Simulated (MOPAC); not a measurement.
# CH6S2SeSi (SMILES [SiH3]C([SeH])SS): PM6-D3H4X (COSMO dichloromethane)

What is the energy change on altering one bond length of CH6S2SeSi at PM6-D3H4X (COSMO dichloromethane)? 

The calculation is run with MOPAC 23.2.5.

6 further runs of the same task are left out: 4 that didn't finish, 2 set aside as unsound or not needed.

## (1) The structure to begin with

CH6S2SeSi has 11 atoms, charge 0, and is taken as a singlet. As SMILES, `[SiH3]C([SeH])SS`. The shape comes from a force field and isn't a relaxed structure. This is one conformer, not always the lowest.

Bond lengths: Si1–C2 1.880 Å, C2–Se3 1.912 Å, C2–S4 1.820 Å, S4–S5 2.192 Å, Si1–H6 1.467 Å, Si1–H7 1.496 Å, Si1–H8 1.414 Å, C2–H9 1.133 Å, Se3–H10 1.523 Å, S5–H11 1.414 Å. Some angles: Si1–C2–Se3 107.0°, Si1–C2–S4 111.8°, Se3–C2–S4 106.5°, C2–S4–S5 93.2°, Si1–C2–H9 110.6°, Se3–C2–H9 106.9°, S4–C2–H9 113.6°, C2–Si1–H6 108.6°, C2–Si1–H7 106.7°, C2–Si1–H8 110.0°.

## (2) Energy and one-electron properties at PM6-D3H4X (COSMO dichloromethane)

mol.sdf

```

     RDKit          3D

 11 10  0  0  0  0  0  0  0  0999 V2000
   -0.4061   -0.8954    1.0590 Si  0  0  0  0  0  4  0  0  0  0  0  0
    0.5083    0.3890    0.0356 C   0  0  1  0  0  0  0  0  0  0  0  0
    2.3396    0.3392    0.5839 Se  0  0  0  0  0  2  0  0  0  0  0  0
    0.4890   -0.0192   -1.7378 S   0  0  0  0  0  0  0  0  0  0  0  0
   -1.4620    0.9273   -2.0594 S   0  0  0  0  0  0  0  0  0  0  0  0
   -0.2947   -0.5296    2.4753 H   0  0  0  0  0  0  0  0  0  0  0  0
   -1.8542   -0.7778    0.7037 H   0  0  0  0  0  0  0  0  0  0  0  0
    0.0902   -2.1872    0.7699 H   0  0  0  0  0  0  0  0  0  0  0  0
    0.1234    1.4301    0.2649 H   0  0  0  0  0  0  0  0  0  0  0  0
    2.7192    1.5191   -0.3009 H   0  0  0  0  0  0  0  0  0  0  0  0
   -2.1873   -0.2525   -1.7735 H   0  0  0  0  0  0  0  0  0  0  0  0
  2  1  1  0
  3  2  1  0
  4  2  1  0
  5  4  1  0
  6  1  1  0
  7  1  1  0
  8  1  1  0
  2  9  1  6
 10  3  1  0
 11  5  1  0
M  END
$$$$
```

calc.mop

```
PM6-D3H4X 1SCF EPS=8.93 PL DENSITY VECTORS AUX(PRECISION=6) THREADS=1


Si -0.40610 1 -0.89540 1  1.05900 1
C   0.50830 1  0.38900 1  0.03560 1
Se  2.33960 1  0.33920 1  0.58390 1
S   0.48900 1 -0.01920 1 -1.73780 1
S  -1.46200 1  0.92730 1 -2.05940 1
H  -0.29470 1 -0.52960 1  2.47530 1
H  -1.85420 1 -0.77780 1  0.70370 1
H   0.09020 1 -2.18720 1  0.76990 1
H   0.12340 1  1.43010 1  0.26490 1
H   2.71920 1  1.51910 1 -0.30090 1
H  -2.18730 1 -0.25250 1 -1.77350 1
```

Started as:

```sh
$ obabel mol.sdf -omop -xk "PM6-D3H4X 1SCF EPS=8.93 PL DENSITY VECTORS AUX(PRECISION=6) THREADS=1" -O calc.mop
$ mopac calc.mop
```

calc.out:

```text
MOPAC v23.2.5
PM6-D3H4X CALCULATION RESULTS
[...]
           Empirical Formula: C H6 Si Se S2  =    11 atoms
      MOLECULAR POINT GROUP   :   C1
[...]
     SCF FIELD WAS ACHIEVED
[...]
          FINAL HEAT OF FORMATION =         14.68004 KCAL/MOL =      61.42127 KJ/MOL
          VAN DER WAALS AREA      =        166.08 SQUARE ANGSTROMS
          DIELECTRIC ENERGY       =         -0.35202 EV
          COSMO AREA              =        166.08 SQUARE ANGSTROMS
          COSMO VOLUME            =        173.27 CUBIC ANGSTROMS
          IONIZATION POTENTIAL    =          8.817644 EV
          HOMO LUMO ENERGIES (EV) =         -8.818 -1.583
          NO. OF FILLED LEVELS    =         16
          MOLECULAR WEIGHT        =        189.2239         POINT GROUP:  C1
[...]
                             CARTESIAN COORDINATES
   1   Si       -0.406100000    -0.895400000     1.059000000
   2    C        0.508300000     0.389000000     0.035600000
   3   Se        2.339600000     0.339200000     0.583900000
   4    S        0.489000000    -0.019200000    -1.737800000
   5    S       -1.462000000     0.927300000    -2.059400000
   6    H       -0.294700000    -0.529600000     2.475300000
   7    H       -1.854200000    -0.777800000     0.703700000
   8    H        0.090200000    -2.187200000     0.769900000
   9    H        0.123400000     1.430100000     0.264900000
  10    H        2.719200000     1.519100000    -0.300900000
  11    H       -2.187300000    -0.252500000    -1.773500000
           Empirical Formula: C H6 Si Se S2  =    11 atoms
[...]
              NET ATOMIC CHARGES AND DIPOLE CONTRIBUTIONS
  ATOM NO.   TYPE          CHARGE      No. of ELECS.   s-Pop       p-Pop       d-Pop
    1         Si           0.255666        3.7443     1.20285     1.96779     0.57369
    2          C          -0.585671        4.5857     1.13010     3.45557
    3         Se          -0.021142        6.0211     1.98495     4.03619
    4          S          -0.011619        6.0116     1.94814     3.94404     0.11944
    5          S          -0.346626        6.3466     1.94506     4.27450     0.12707
    6          H           0.010458        0.9895     0.98954
    7          H           0.017121        0.9829     0.98288
    8          H           0.001231        0.9988     0.99877
    9          H           0.238514        0.7615     0.76149
   10          H           0.146779        0.8532     0.85322
   11          H           0.295289        0.7047     0.70471
 DIPOLE           X         Y         Z       TOTAL
 POINT-CHG.    -0.970    -1.523     2.429     3.027
 HYBRID         0.947     1.551    -0.953     2.051
 SUM           -0.023     0.027     1.477     1.477
[...]
 * JOB ENDED NORMALLY *
[...]
```

It took 0.06 s on 1 thread of Arm Neoverse N1, shared host.

Atomic charges (e):

```tsv
atom	program's own
Si1	+0.256
C2	-0.586
Se3	-0.021
S4	-0.012
S5	-0.347
H6	+0.010
H7	+0.017
H8	+0.001
H9	+0.239
H10	+0.147
H11	+0.295
```

## (3) The distorted shape

mol.xyz

```xyz
11
CH6S2SeSi charge 0
Si    -1.321364    -0.870511     0.784966
C     -0.406964     0.413889    -0.238434
Se     2.339600     0.339200     0.583900
S     -0.426264     0.005689    -2.011834
S     -2.377264     0.952189    -2.333434
H     -1.209964    -0.504711     2.201266
H     -2.769464    -0.752911     0.429666
H     -0.825064    -2.162311     0.495866
H     -0.791864     1.454989    -0.009134
H      2.719200     1.519100    -0.300900
H     -3.102564    -0.227611    -2.047534
```

ch6s2sesi.mop

```
PM6-D3H4X 1SCF DENSITY CHARGE=0 PL VECTORS EPS=8.93 AUX(PRECISION=6) T=10M THREADS=1
CH6S2SeSi charge 0

Si -1.32136 1 -0.87051 1  0.78497 1
C  -0.40696 1  0.41389 1 -0.23843 1
Se  2.33960 1  0.33920 1  0.58390 1
S  -0.42626 1  0.00569 1 -2.01183 1
S  -2.37726 1  0.95219 1 -2.33343 1
H  -1.20996 1 -0.50471 1  2.20127 1
H  -2.76946 1 -0.75291 1  0.42967 1
H  -0.82506 1 -2.16231 1  0.49587 1
H  -0.79186 1  1.45499 1 -0.00913 1
H   2.71920 1  1.51910 1 -0.30090 1
H  -3.10256 1 -0.22761 1 -2.04753 1
```

Started as:

```sh
$ obabel mol.xyz -omop -xk "PM6-D3H4X 1SCF DENSITY CHARGE=0 PL VECTORS EPS=8.93 AUX(PRECISION=6) T=10M THREADS=1" -O ch6s2sesi.mop
$ mopac ch6s2sesi.mop
```

ch6s2sesi.out:

```text
MOPAC v23.2.5
PM6-D3H4X CALCULATION RESULTS
[...]
           Empirical Formula: C H6 Si Se S2  =    11 atoms
      MOLECULAR POINT GROUP   :   C1
[...]
     SCF FIELD WAS ACHIEVED
[...]
          FINAL HEAT OF FORMATION =         71.63294 KCAL/MOL =     299.71224 KJ/MOL
          VAN DER WAALS AREA      =        178.86 SQUARE ANGSTROMS
          DIELECTRIC ENERGY       =         -0.47864 EV
          COSMO AREA              =        178.86 SQUARE ANGSTROMS
          COSMO VOLUME            =        186.28 CUBIC ANGSTROMS
          IONIZATION POTENTIAL    =          8.841995 EV
          HOMO LUMO ENERGIES (EV) =         -8.842 -2.931
          NO. OF FILLED LEVELS    =         16
          MOLECULAR WEIGHT        =        189.2239         POINT GROUP:  C1
[...]
                             CARTESIAN COORDINATES
   1   Si       -1.321360000    -0.870510000     0.784970000
   2    C       -0.406960000     0.413890000    -0.238430000
   3   Se        2.339600000     0.339200000     0.583900000
   4    S       -0.426260000     0.005690000    -2.011830000
   5    S       -2.377260000     0.952190000    -2.333430000
   6    H       -1.209960000    -0.504710000     2.201270000
   7    H       -2.769460000    -0.752910000     0.429670000
   8    H       -0.825060000    -2.162310000     0.495870000
   9    H       -0.791860000     1.454990000    -0.009130000
  10    H        2.719200000     1.519100000    -0.300900000
  11    H       -3.102560000    -0.227610000    -2.047530000
           Empirical Formula: C H6 Si Se S2  =    11 atoms
[...]
              NET ATOMIC CHARGES AND DIPOLE CONTRIBUTIONS
  ATOM NO.   TYPE          CHARGE      No. of ELECS.   s-Pop       p-Pop       d-Pop
    1         Si           0.299188        3.7008     1.20136     1.91687     0.58258
    2          C          -0.261965        4.2620     1.24951     3.01246
    3         Se          -0.354620        6.3546     1.99254     4.36208
    4          S          -0.042435        6.0424     1.94927     3.96947     0.12370
    5          S          -0.264282        6.2643     1.94552     4.18555     0.13321
    6          H          -0.000208        1.0002     1.00021
    7          H           0.013311        0.9867     0.98669
    8          H          -0.012287        1.0123     1.01229
    9          H           0.206085        0.7939     0.79392
   10          H           0.117663        0.8823     0.88234
   11          H           0.299549        0.7005     0.70045
 DIPOLE           X         Y         Z       TOTAL
 POINT-CHG.    -6.105    -1.508     0.677     6.325
 HYBRID         1.325     1.601    -1.324     2.464
 SUM           -4.780     0.092    -0.648     4.825
[...]
 * JOB ENDED NORMALLY *
[...]
```

Run time: 0.06 s. Hardware: 1 thread of Arm Neoverse N1, shared host.

Atomic charges (e):

```tsv
atom	program's own
Si1	+0.299
C2	-0.262
Se3	-0.355
S4	-0.042
S5	-0.264
H6	-0.000
H7	+0.013
H8	-0.012
H9	+0.206
H10	+0.118
H11	+0.300
```

## (4) Results

Level: PM6-D3H4X (COSMO dichloromethane).

| quantity | value |
| --- | --- |
| first shape: dipole moment | 1.48 D |
| first shape: HOMO energy | -8.82 eV |
| first shape: LUMO energy | -1.58 eV |
| first shape: HOMO–LUMO gap | 7.23 eV |
| first shape: heat of formation | 14.7 kcal/mol |
| distorted shape: dipole moment | 4.82 D |
| distorted shape: HOMO energy | -8.84 eV |
| distorted shape: LUMO energy | -2.93 eV |
| distorted shape: HOMO–LUMO gap | 5.91 eV |
| distorted shape: heat of formation | 71.6 kcal/mol |
| energy change with the C2–Se3 bond stretched from 1.912 to 2.868 Å | 2.470 eV |

One bond (distorted shape) is far stretched, which a spin-restricted single reference describes badly. With the C2–Se3 bond stretched from 1.912 to 2.868 Å the energy rises by 2.47 eV (238 kJ/mol). The first shape isn't relaxed at this level, so the change isn't measured from a minimum. A restricted reference can't describe the breaking bond well at this length.
